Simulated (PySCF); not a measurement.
# CH7PSSi: core binding energies at several levels of theory, part 3 of 4

PySCF 2.14.0. Atoms count from 0. The steps go on from the part before.

**7. X-ray photoelectron lines: HF, X2C**

What the job is given:

```
{"job": {"kind": "xps", "xc": "HF"}, "charge": 0, "multiplicity": 1}
C     -2.335119     0.028894    -0.071717
S     -0.874531     0.811920     0.685970
Si     0.685274    -0.189043    -0.383373
P      2.606795     0.721952     0.387910
H     -2.369453     0.208052    -1.155846
H     -2.361176    -1.051019     0.130510
H     -3.215609     0.495894     0.389952
H      0.709131    -1.655517    -0.084586
H      0.483102    -0.029479    -1.858944
H      3.387209     0.107305    -0.641054
H      2.426164     1.932015    -0.350353
```

Level: delta-SCF UKS HF, pcX-2 on the ionised atom, pcseg-1 elsewhere, spin-free X2C.

Log:

```text
ground state, core basis on atom 0 (C), 134 functions
  cycle   1  E = -1071.31479978  |g| = 3.68e-01
  cycle   2  E = -1071.36800117  |g| = 1.51e-01
  cycle   3  E = -1071.37538512  |g| = 4.21e-02
  cycle   4  E = -1071.37639304  |g| = 8.77e-03
  cycle   5  E = -1071.37643882  |g| = 2.81e-03
  cycle   6  E = -1071.37644439  |g| = 8.26e-04
  cycle   7  E = -1071.37644490  |g| = 1.85e-04
  E(ground) = -1071.37644490 Eh
hole in C 1s of atom 0
  cycle   1  E = -1060.10240913  |g| = 1.49e+00
  cycle   2  E = -1060.42570762  |g| = 8.35e-01
  cycle   3  E = -1060.66179887  |g| = 1.18e-01
  cycle   4  E = -1060.66849720  |g| = 2.51e-02
  cycle   5  E = -1060.66930591  |g| = 1.58e-02
  cycle   6  E = -1060.66990457  |g| = 8.29e-03
  cycle   7  E = -1060.67012828  |g| = 3.13e-03
  cycle   8  E = -1060.67016040  |g| = 1.19e-03
  cycle   9  E = -1060.67016455  |g| = 6.20e-04
  cycle  10  E = -1060.67016586  |g| = 3.20e-04
  E(ion) = -1060.67016586 Eh   <S^2> = 0.8014   hole on atom = 1.000   binding energy = 291.333 eV
ground state, core basis on atom 1 (S), 145 functions
  cycle   1  E = -1071.51320500  |g| = 9.87e-02
  cycle   2  E = -1071.51341113  |g| = 9.32e-03
  cycle   3  E = -1071.51342355  |g| = 2.95e-03
  cycle   4  E = -1071.51342586  |g| = 9.03e-04
  cycle   5  E = -1071.51342630  |g| = 2.94e-04
  E(ground) = -1071.51342630 Eh
hole in S 1s of atom 1
  cycle   1  E = -979.27946210  |g| = 5.05e+00
  cycle   2  E = -980.31587962  |g| = 1.15e+00
  cycle   3  E = -980.46188717  |g| = 1.34e-01
  cycle   4  E = -980.46722986  |g| = 2.66e-02
  cycle   5  E = -980.46754087  |g| = 5.54e-03
  cycle   6  E = -980.46757165  |g| = 2.61e-03
  cycle   7  E = -980.46758186  |g| = 1.28e-03
  cycle   8  E = -980.46758620  |g| = 5.47e-04
  cycle   9  E = -980.46758708  |g| = 2.32e-04
  E(ion) = -980.46758708 Eh   <S^2> = 0.7540   hole on atom = 1.000   binding energy = 2477.483 eV
hole in S 2p of atom 1
  cycle   1  E = -1064.88485386  |g| = 1.49e+00
  cycle   2  E = -1065.25045495  |g| = 5.53e-01
  cycle   3  E = -1065.31464435  |g| = 3.38e-02
  cycle   4  E = -1065.31550239  |g| = 1.50e-02
  cycle   5  E = -1065.31570846  |g| = 7.28e-03
  cycle   6  E = -1065.31580555  |g| = 4.04e-03
  cycle   7  E = -1065.31584786  |g| = 1.79e-03
  cycle   8  E = -1065.31585781  |g| = 6.37e-04
  cycle   9  E = -1065.31585886  |g| = 2.44e-04
  E(ion) = -1065.31585886 Eh   <S^2> = 0.7652   hole on atom = 1.001   binding energy = 168.644 eV
  2p3/2 = 168.232 eV   2p1/2 = 169.416 eV
ground state, core basis on atom 2 (Si), 145 functions
  cycle   1  E = -1071.44385351  |g| = 7.27e-02
  cycle   2  E = -1071.44405545  |g| = 7.55e-03
  cycle   3  E = -1071.44406971  |g| = 2.45e-03
  cycle   4  E = -1071.44407204  |g| = 8.02e-04
  cycle   5  E = -1071.44407252  |g| = 2.08e-04
  E(ground) = -1071.44407252 Eh
hole in Si 1s of atom 2
  cycle   1  E = -1002.47071068  |g| = 4.32e+00
  cycle   2  E = -1003.38136705  |g| = 1.07e+00
  cycle   3  E = -1003.53119324  |g| = 1.46e-01
  cycle   4  E = -1003.54150151  |g| = 4.06e-02
  cycle   5  E = -1003.54256805  |g| = 7.30e-03
  cycle   6  E = -1003.54266706  |g| = 3.32e-03
  cycle   7  E = -1003.54269094  |g| = 1.93e-03
  cycle   8  E = -1003.54270242  |g| = 1.07e-03
  cycle   9  E = -1003.54270734  |g| = 5.25e-04
  cycle  10  E = -1003.54270859  |g| = 2.10e-04
  E(ion) = -1003.54270859 Eh   <S^2> = 0.7564   hole on atom = 1.000   binding energy = 1847.690 eV
hole in Si 2p of atom 2
  cycle   1  E = -1067.18421051  |g| = 1.21e+00
  cycle   2  E = -1067.45624844  |g| = 4.71e-01
  cycle   3  E = -1067.52085164  |g| = 5.52e-02
  cycle   4  E = -1067.52303842  |g| = 2.03e-02
  cycle   5  E = -1067.52348009  |g| = 7.82e-03
  cycle   6  E = -1067.52364353  |g| = 4.38e-03
  cycle   7  E = -1067.52370351  |g| = 2.59e-03
  cycle   8  E = -1067.52373342  |g| = 1.24e-03
  cycle   9  E = -1067.52374081  |g| = 5.24e-04
  cycle  10  E = -1067.52374190  |g| = 2.63e-04
  E(ion) = -1067.52374190 Eh   <S^2> = 0.7709   hole on atom = 1.002   binding energy = 106.678 eV
  2p3/2 = 106.465 eV   2p1/2 = 107.059 eV
ground state, core basis on atom 3 (P), 145 functions
  cycle   1  E = -1071.47133099  |g| = 8.38e-02
  cycle   2  E = -1071.47150161  |g| = 6.84e-03
  cycle   3  E = -1071.47151097  |g| = 1.66e-03
  cycle   4  E = -1071.47151214  |g| = 5.78e-04
  cycle   5  E = -1071.47151240  |g| = 1.32e-04
  E(ground) = -1071.47151240 Eh
hole in P 1s of atom 3
  cycle   1  E = -991.30730841  |g| = 4.68e+00
  cycle   2  E = -992.30252468  |g| = 1.08e+00
  cycle   3  E = -992.42430984  |g| = 1.04e-01
  cycle   4  E = -992.42734164  |g| = 1.86e-02
  cycle   5  E = -992.42752647  |g| = 5.25e-03
  cycle   6  E = -992.42756335  |g| = 2.83e-03
  cycle   7  E = -992.42757856  |g| = 1.66e-03
  cycle   8  E = -992.42758758  |g| = 7.69e-04
  cycle   9  E = -992.42758972  |g| = 2.76e-04
  E(ion) = -992.42758972 Eh   <S^2> = 0.7551   hole on atom = 1.000   binding energy = 2150.895 eV
hole in P 2p of atom 3
  cycle   1  E = -1066.09204821  |g| = 1.34e+00
  cycle   2  E = -1066.42455660  |g| = 4.71e-01
  cycle   3  E = -1066.46755615  |g| = 2.84e-02
  cycle   4  E = -1066.46813517  |g| = 1.14e-02
  cycle   5  E = -1066.46826035  |g| = 5.38e-03
  cycle   6  E = -1066.46831241  |g| = 2.93e-03
  cycle   7  E = -1066.46833101  |g| = 2.33e-03
  cycle   8  E = -1066.46832918  |g| = 1.27e-03
  cycle   9  E = -1066.46833185  |g| = 5.39e-04
  cycle  10  E = -1066.46833282  |g| = 1.73e-04
  E(ion) = -1066.46833282 Eh   <S^2> = 0.7604   hole on atom = 1.002   binding energy = 136.143 eV
  2p3/2 = 135.889 eV   2p1/2 = 136.687 eV
```

It took 45 s on 1 thread of Arm Neoverse N1, shared host; peak memory 0.58 GiB.

The holes in one table. −ε is the ground-state orbital energy:

| hole | stands for | environment | ΔSCF (eV; 2p as the shell's mean) | −ε (eV) | ⟨S²⟩ |
| --- | --- | --- | --- | --- | --- |
| C1s on C0 | C0 | methyl carbon bonded to S | 291.33 | 306.8 | 0.801 |
| S1s on S1 | S1 | sulfur bonded to C, Si | 2477.48 | 2509.8 | 0.754 |
| S2p on S1 | S1 | sulfur bonded to C, Si | 168.63 | 180.4 | 0.765 |
| Si1s on Si2 | Si2 | silicon bonded to P, S, 2 H | 1847.69 | 1876.9 | 0.756 |
| Si2p on Si2 | Si2 | silicon bonded to P, S, 2 H | 106.66 | 115.9 | 0.771 |
| P1s on P3 | P3 | phosphorus bonded to Si, 2 H | 2150.89 | 2181.4 | 0.755 |
| P2p on P3 | P3 | phosphorus bonded to Si, 2 H | 136.16 | 146.4 | 0.760 |

With the spin-orbit splitting: S1 2p3/2 168.23, 2p1/2 169.42 eV; Si2 2p3/2 106.47, 2p1/2 107.06 eV; P3 2p3/2 135.89, 2p1/2 136.69 eV. The table gives each 2p level as the mean over the whole 2p shell (two parts 2p3/2, one part 2p1/2), which differs a little from the single hole in the log.

**8. Core-electron binding energies: SCAN, X2C**

The job, as its differences from that of step 7:

```diff
@@ -1,2 +1,2 @@
-{"job": {"kind": "xps", "xc": "HF"}, "charge": 0, "multiplicity": 1}
+{"job": {"kind": "xps", "basis": "pcX-1"}, "charge": 0, "multiplicity": 1}
 C     -2.335119     0.028894    -0.071717
```

Level: delta-SCF UKS SCAN, pcX-1 on the ionised atom, pcseg-1 elsewhere, spin-free X2C.

Log:

```text
ground state, core basis on atom 0 (C), 113 functions
  cycle   1  E = -1073.57570847  |g| = 3.04e-01
  cycle   2  E = -1073.55656408  |g| = 3.93e-01
  cycle   3  E = -1073.60521852  |g| = 5.04e-02
  cycle   4  E = -1073.60604614  |g| = 1.97e-02
  cycle   5  E = -1073.60618345  |g| = 4.72e-03
  cycle   6  E = -1073.60619181  |g| = 1.21e-03
  cycle   7  E = -1073.60619280  |g| = 5.48e-04
  cycle   8  E = -1073.60619263  |g| = 1.19e-04
  E(ground) = -1073.67515777 Eh
hole in C 1s of atom 0
  cycle   1  E = -1062.32471156  |g| = 1.50e+00
  cycle   2  E = -1060.12522013  |g| = 2.18e+00
  cycle   3  E = -1062.51647725  |g| = 7.19e-01
  cycle   4  E = -1062.85742108  |g| = 2.63e-01
  cycle   5  E = -1062.88889663  |g| = 1.08e-01
  cycle   6  E = -1062.89471763  |g| = 2.61e-02
  cycle   7  E = -1062.89523369  |g| = 5.79e-03
  cycle   8  E = -1062.89526517  |g| = 2.43e-03
  cycle   9  E = -1062.89526997  |g| = 1.18e-03
  cycle  10  E = -1062.89527277  |g| = 5.44e-04
  cycle  11  E = -1062.89527301  |g| = 2.39e-04
  E(ion) = -1062.96503781 Eh   <S^2> = 0.7729   hole on atom = 1.000   binding energy = 291.437 eV
ground state, core basis on atom 1 (S), 125 functions
  cycle   1  E = -1073.75129193  |g| = 2.63e-01
  cycle   2  E = -1073.75077796  |g| = 6.40e-02
  cycle   3  E = -1073.74980055  |g| = 8.72e-02
  cycle   4  E = -1073.75192122  |g| = 4.90e-03
  cycle   5  E = -1073.75192510  |g| = 2.55e-03
  cycle   6  E = -1073.75192807  |g| = 3.11e-04
  E(ground) = -1073.80560674 Eh
hole in S 1s of atom 1
  cycle   1  E = -981.52167477  |g| = 5.08e+00
  cycle   2  E = -980.21682539  |g| = 2.44e+00
  cycle   3  E = -968.65039870  |g| = 3.24e+00
  cycle   4  E = -982.66874020  |g| = 3.83e-01
  cycle   5  E = -982.72442583  |g| = 1.53e-01
  cycle   6  E = -982.73950341  |g| = 6.76e-02
  cycle   7  E = -982.74156571  |g| = 3.31e-02
  cycle   8  E = -982.74216609  |g| = 4.89e-03
  cycle   9  E = -982.74218333  |g| = 1.11e-03
  cycle  10  E = -982.74218548  |g| = 4.51e-04
  E(ion) = -982.78788659 Eh   <S^2> = 0.7514   hole on atom = 1.000   binding energy = 2476.718 eV
hole in S 2p of atom 1
  cycle   1  E = -1067.07930308  |g| = 1.52e+00
  cycle   2  E = -1065.44339037  |g| = 1.66e+00
  cycle   3  E = -1066.97495329  |g| = 8.57e-01
  cycle   4  E = -1067.49517813  |g| = 1.87e-01
  cycle   5  E = -1067.51292747  |g| = 1.34e-01
  cycle   6  E = -1067.52370639  |g| = 2.27e-02
  cycle   7  E = -1067.52398645  |g| = 1.08e-02
  cycle   8  E = -1067.52407697  |g| = 2.47e-03
  cycle   9  E = -1067.52407975  |g| = 9.79e-04
  cycle  10  E = -1067.52408108  |g| = 3.98e-04
  E(ion) = -1067.58602688 Eh   <S^2> = 0.7532   hole on atom = 1.001   binding energy = 169.243 eV
  2p3/2 = 169.026 eV   2p1/2 = 170.274 eV
ground state, core basis on atom 2 (Si), 125 functions
  cycle   1  E = -1073.70246498  |g| = 1.82e-01
  cycle   2  E = -1073.70228284  |g| = 4.41e-02
  cycle   3  E = -1073.70198810  |g| = 4.86e-02
  cycle   4  E = -1073.70277874  |g| = 7.30e-03
  cycle   5  E = -1073.70278758  |g| = 1.49e-03
  cycle   6  E = -1073.70278982  |g| = 1.56e-04
  E(ground) = -1073.72996797 Eh
hole in Si 1s of atom 2
  cycle   1  E = -1004.75073439  |g| = 4.35e+00
  cycle   2  E = -1004.40775567  |g| = 2.29e+00
  cycle   3  E = -1004.90197954  |g| = 1.09e+00
  cycle   4  E = -1005.71055060  |g| = 3.91e-01
  cycle   5  E = -1005.81789962  |g| = 9.21e-02
  cycle   6  E = -1005.82189575  |g| = 4.97e-02
  cycle   7  E = -1005.82366523  |g| = 1.12e-02
  cycle   8  E = -1005.82374844  |g| = 3.82e-03
  cycle   9  E = -1005.82375796  |g| = 1.41e-03
  cycle  10  E = -1005.82375977  |g| = 4.24e-04
  E(ion) = -1005.86050148 Eh   <S^2> = 0.7527   hole on atom = 1.000   binding energy = 1846.822 eV
hole in Si 2p of atom 2
  cycle   1  E = -1069.40739279  |g| = 1.23e+00
  cycle   2  E = -1068.91684982  |g| = 1.33e+00
  cycle   3  E = -1069.60534433  |g| = 4.26e-01
  cycle   4  E = -1069.73427519  |g| = 1.24e-01
  cycle   5  E = -1069.74380644  |g| = 4.46e-02
  cycle   6  E = -1069.74519537  |g| = 1.05e-02
  cycle   7  E = -1069.74526653  |g| = 3.75e-03
  cycle   8  E = -1069.74527527  |g| = 1.31e-03
  cycle   9  E = -1069.74527535  |g| = 3.64e-04
  E(ion) = -1069.78475824 Eh   <S^2> = 0.7529   hole on atom = 1.002   binding energy = 107.355 eV
  2p3/2 = 107.117 eV   2p1/2 = 107.738 eV
ground state, core basis on atom 3 (P), 125 functions
  cycle   1  E = -1073.72101504  |g| = 2.16e-01
  cycle   2  E = -1073.72039967  |g| = 6.33e-02
  cycle   3  E = -1073.71991117  |g| = 7.55e-02
  cycle   4  E = -1073.72191843  |g| = 4.55e-03
  cycle   5  E = -1073.72192178  |g| = 2.84e-03
  cycle   6  E = -1073.72192459  |g| = 1.74e-04
  E(ground) = -1073.76035484 Eh
hole in P 1s of atom 3
  cycle   1  E = -993.56020030  |g| = 4.71e+00
  cycle   2  E = -992.22305887  |g| = 2.40e+00
  cycle   3  E = -985.76226075  |g| = 2.53e+00
  cycle   4  E = -994.65503838  |g| = 3.20e-01
  cycle   5  E = -994.65951754  |g| = 2.99e-01
  cycle   6  E = -994.70789644  |g| = 5.06e-02
  cycle   7  E = -994.70911053  |g| = 2.21e-02
  cycle   8  E = -994.70943086  |g| = 2.95e-03
  cycle   9  E = -994.70943657  |g| = 8.38e-04
  cycle  10  E = -994.70943770  |g| = 2.88e-04
  E(ion) = -994.74945940 Eh   <S^2> = 0.7519   hole on atom = 1.000   binding energy = 2149.996 eV
hole in P 2p of atom 3
  cycle   1  E = -1068.29548283  |g| = 1.38e+00
  cycle   2  E = -1066.72361988  |g| = 1.57e+00
  cycle   3  E = -1068.23778182  |g| = 7.36e-01
  cycle   4  E = -1068.66620710  |g| = 1.36e-01
  cycle   5  E = -1068.68156765  |g| = 5.90e-02
  cycle   6  E = -1068.68370324  |g| = 2.01e-02
  cycle   7  E = -1068.68396707  |g| = 7.65e-03
  cycle   8  E = -1068.68400005  |g| = 2.97e-03
  cycle   9  E = -1068.68400484  |g| = 9.19e-04
  cycle  10  E = -1068.68400611  |g| = 3.80e-04
  E(ion) = -1068.73380966 Eh   <S^2> = 0.7535   hole on atom = 1.002   binding energy = 136.779 eV
  2p3/2 = 136.553 eV   2p1/2 = 137.440 eV
```

Run time: 42 s. Hardware: 1 thread of Arm Neoverse N1, shared host; peak memory 0.44 GiB.

Binding energies by hole, beside the orbital energy of the ground state; the difference holds orbital relaxation and, for a density functional, its self-interaction error:

| hole | stands for | environment | ΔSCF (eV; 2p as the shell's mean) | −ε (eV) | ⟨S²⟩ |
| --- | --- | --- | --- | --- | --- |
| C1s on C0 | C0 | methyl carbon bonded to S | 291.44 | 274.6 | 0.773 |
| S1s on S1 | S1 | sulfur bonded to C, Si | 2476.72 | 2414.7 | 0.751 |
| S2p on S1 | S1 | sulfur bonded to C, Si | 169.44 | 157.9 | 0.753 |
| Si1s on Si2 | Si2 | silicon bonded to P, S, 2 H | 1846.82 | 1794.1 | 0.753 |
| Si2p on Si2 | Si2 | silicon bonded to P, S, 2 H | 107.32 | 96.9 | 0.753 |
| P1s on P3 | P3 | phosphorus bonded to Si, 2 H | 2150.00 | 2092.8 | 0.752 |
| P2p on P3 | P3 | phosphorus bonded to Si, 2 H | 136.85 | 125.8 | 0.754 |

With the spin-orbit splitting: S1 2p3/2 169.03, 2p1/2 170.27 eV; Si2 2p3/2 107.12, 2p1/2 107.74 eV; P3 2p3/2 136.55, 2p1/2 137.44 eV. The table gives each 2p level as the mean over the whole 2p shell (two parts 2p3/2, one part 2p1/2), which differs a little from the single hole in the log.

[end of part 3 of 4]
